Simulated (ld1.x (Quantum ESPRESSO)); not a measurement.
# A TM potential for Ge, from input to tests

Do these settings give a usable potential? It is generated, then checked for transferability, scattering, ghosts and hardness.

Method: ld1.x (Quantum ESPRESSO) 7.5, LDA (PW92), scalar-relativistic.

## (1) Starting point

The settings as typed:

| Quantity | Value |
| --- | --- |
| element | germanium (Ge, Z = 32) |
| type | norm-conserving Troullier–Martins (Kleinman–Bylander form) |
| frozen core | [Ar] 3d10 |
| valence charge | 4 |
| reference configuration | 4s2 4p2 |
| partial waves | 4s (bound): rc 1.35 bohr; 4p (bound): rc 2.45 bohr; 4d channel at -0.05 Ry: rc 2.20 bohr |
| local potential | all-electron potential smoothed inside 1.15 bohr (lloc = -1) |
| core correction | not asked for |

An earlier all-electron run gives the scale for the radii.

All-electron outer shells of the reference configuration (LDA (PW92), scalar-relativistic, ld1.x):

```json
{"shell": "3p", "level (eV)": "-115.39", "outermost node (bohr)": "0.23", "outermost maximum (bohr)": "0.54"}
{"shell": "3d", "level (eV)": "-29.56", "outermost node (bohr)": "–", "outermost maximum (bohr)": "0.50"}
{"shell": "4s", "level (eV)": "-11.95", "outermost node (bohr)": "0.77", "outermost maximum (bohr)": "1.73"}
{"shell": "4p", "level (eV)": "-4.05", "outermost node (bohr)": "0.82", "outermost maximum (bohr)": "2.19"}
```

## (2) Generating the potential

Contents of Ge.in:

```
 &input
   title='Ge', zed=32., rel=1, dft='PW', iswitch=3,
   config='[Ar] 3d10 4s2 4p2 4d-2',
   nld=3, rlderiv=2.65, eminld=-3.0, emaxld=5.0, deld=0.02
 /
 &inputp
   pseudotype=2, tm=.true., lloc=-1, rcloc=1.15,
   nlcc=.false.,
   file_pseudopw='Ge.UPF', file_wfcaegen='ae.wfc', file_wfcncgen='nc.wfc', file_beta='beta', file_chi='chi'
 /
3
4S  1  0   2.00   0.00  1.35  1.35  0.0
4P  2  1   2.00   0.00  2.45  2.45  0.0
4D  3  2  -2.00  -0.05  2.20  2.20  0.0
 &test
   configts(1)='4s2 4p2'
 /
```

On the command line:

```
$ ld1.x < Ge.in > Ge.out
```

Output in Ge.out (without the banner and most projector matrices):

```text
     Program LD1 v.7.5
     --------------------------- All-electron run ----------------------------

     Ge
     scalar relativistic calculation

     atomic number is 32.00
     dft =PW   lsd =0 sic =0 latt =0  beta=0.20 tr2=1.0E-14
     Exchange-correlation= PW
                           (   1   4   0   0   0   0   0)
     mesh =1207 r(mesh) = 100.41023 a.u. xmin = -7.00 dx = 0.01250
     1 Ry =  13.60569312 eV, c = 137.03599908

     n l     nl                  e(Ry)          e(Ha)          e(eV)
     1 0     1S 1( 2.00)      -804.1600      -402.0800    -10941.1542
     2 0     2S 1( 2.00)      -100.6525       -50.3263     -1369.4476
     2 1     2P 1( 6.00)       -88.0554       -44.0277     -1198.0551
     3 0     3S 1( 2.00)       -12.3286        -6.1643      -167.7390
     3 1     3P 1( 6.00)        -8.4807        -4.2403      -115.3856
     3 2     3D 1(10.00)        -2.1726        -1.0863       -29.5594
     4 0     4S 1( 2.00)        -0.8780        -0.4390       -11.9457
     4 1     4P 1( 2.00)        -0.2974        -0.1487        -4.0467

     final scf error:  4.4E-15 reached in  30 iterations

     Etot =   -4191.798606 Ry,   -2095.899303 Ha,  -57032.325467 eV

     Ekin =    4266.105442 Ry,    2133.052721 Ha,   58043.321479 eV
     Encl =  -10108.759696 Ry,   -5054.379848 Ha, -137536.682275 eV
     Eh   =    1803.887856 Ry,     901.943928 Ha,   24543.144598 eV
     Exc  =    -153.032209 Ry,     -76.516104 Ha,   -2082.109269 eV

     normalization and overlap integrals

     s(1S/1S) =  1.000000  <r> =   0.0471  <r2> =    0.0030  r(max) =   0.0309
     s(2S/2S) =  1.000000  <r> =   0.2104  <r2> =    0.0522  r(max) =   0.1754
     s(2P/2P) =  1.000000  <r> =   0.1839  <r2> =    0.0414  r(max) =   0.1418
     s(3S/3S) =  1.000000  <r> =   0.6254  <r2> =    0.4515  r(max) =   0.5402
     s(3P/3P) =  1.000000  <r> =   0.6478  <r2> =    0.4946  r(max) =   0.5402
     s(3D/3D) =  1.000000  <r> =   0.7371  <r2> =    0.6984  r(max) =   0.5012
     s(4S/4S) =  1.000000  <r> =   2.1062  <r2> =    5.1381  r(max) =   1.7277
     s(4P/4P) =  1.000000  <r> =   2.8795  <r2> =    9.9101  r(max) =   2.1908

     ------------------------ End of All-electron run ------------------------

     --------------------- Generating NC pseudopotential ---------------------

      Generating local potential from pseudized AE potential:
      Matching radius rcloc =   1.1500

      Local pseudo, rcloc= 1.144 Estimated cut-off energy=    18.80 Ry

      Wfc   4S  rcut= 1.362  Using Troullier-Martins method

      Wfc   4P  rcut= 2.421  Using Troullier-Martins method

      Wfc   4D  rcut= 2.191  Using Troullier-Martins method

     ------------------- End of pseudopotential generation -------------------

     [... the all-electron block is printed once more ...]


     Computing logarithmic derivative in   2.65922
     Computing logarithmic derivative in   2.65922
     Computing the partial wave expansion
     R is outside the sphere for l=    0 j= 0.00
     R is outside the sphere for l=    1 j= 0.00
     R is outside the sphere for l=    2 j= 0.00

     ---------------------- Testing the pseudopotential ----------------------

     Ge
     scalar relativistic calculation

     atomic number is 32.00   valence charge is  4.00
     dft =PW   lsd =0 sic =0 latt =0  beta=0.20 tr2=1.0E-14
     mesh =1207 r(mesh) = 100.41023 xmin = -7.00 dx = 0.01250

     n l     nl             e AE (Ry)        e PS (Ry)    De AE-PS (Ry)
     1 0     4S   1( 2.00)       -0.87799       -0.87799       -0.00000
     2 1     4P   1( 2.00)       -0.29743       -0.29743        0.00000

     eps = 9.5E-17  iter =  4

     Etot =   -4191.798606 Ry,   -2095.899303 Ha,  -57032.325467 eV
     Etotps =    -7.618879 Ry,      -3.809439 Ha,    -103.660128 eV

     Ekin =       2.588871 Ry,       1.294435 Ha,      35.223383 eV
     Encl =     -16.610535 Ry,      -8.305267 Ha,    -225.997840 eV
     Ehrt =       5.851193 Ry,       2.925597 Ha,      79.609540 eV
     Ecxc =      -1.923435 Ry,      -0.961717 Ha,     -26.169662 eV
     Epseu=       2.475026 Ry,       1.237513 Ha,      33.674451 eV

     ---------------------- End of pseudopotential test ----------------------
```

Wall time 2.3 s (1 thread of Intel Xeon Platinum 8488C, shared host). (Generation and the later configuration tests together.)

Partial waves on a coarse radial grid (AE all-electron, PS pseudo):

| r (bohr) | 4p AE | 4p PS | 4s AE | 4s PS |
| --- | --- | --- | --- | --- |
| 0.123 | 0.1472 | 0.0046 | 0.2052 | 0.0445 |
| 0.245 | -0.0375 | 0.0183 | 0.0138 | 0.0874 |
| 0.368 | -0.2105 | 0.0409 | -0.2801 | 0.1284 |
| 0.490 | -0.2494 | 0.0717 | -0.3485 | 0.1672 |
| 0.613 | -0.1905 | 0.1105 | -0.2411 | 0.2070 |
| 0.735 | -0.0848 | 0.1557 | -0.0562 | 0.2526 |
| 0.858 | 0.0363 | 0.2069 | 0.1442 | 0.3122 |
| 0.980 | 0.1534 | 0.2619 | 0.3244 | 0.3912 |
| 1.103 | 0.2597 | 0.3197 | 0.4741 | 0.4890 |
| 1.225 | 0.3502 | 0.3772 | 0.5877 | 0.5886 |
| 1.348 | 0.4259 | 0.4330 | 0.6694 | 0.6694 |
| 1.470 | 0.4862 | 0.4838 | 0.7220 | 0.7220 |
| 1.593 | 0.5334 | 0.5281 | 0.7511 | 0.7511 |
| 1.715 | 0.5685 | 0.5638 | 0.7610 | 0.7610 |
| 1.838 | 0.5935 | 0.5906 | 0.7559 | 0.7559 |
| 1.960 | 0.6095 | 0.6082 | 0.7396 | 0.7396 |
| 2.083 | 0.6182 | 0.6178 | 0.7146 | 0.7146 |
| 2.205 | 0.6205 | 0.6205 | 0.6840 | 0.6840 |
| 2.328 | 0.6178 | 0.6178 | 0.6491 | 0.6491 |
| 2.450 | 0.6109 | 0.6109 | 0.6122 | 0.6122 |
| 2.573 | 0.6005 | 0.6005 | 0.5737 | 0.5737 |
| 2.695 | 0.5875 | 0.5875 | 0.5354 | 0.5354 |
| 2.818 | 0.5722 | 0.5722 | 0.4973 | 0.4973 |
| 2.940 | 0.5554 | 0.5554 | 0.4605 | 0.4605 |
| 3.063 | 0.5373 | 0.5373 | 0.4249 | 0.4249 |
| 3.185 | 0.5185 | 0.5185 | 0.3911 | 0.3911 |

[end of part 1 of 2]
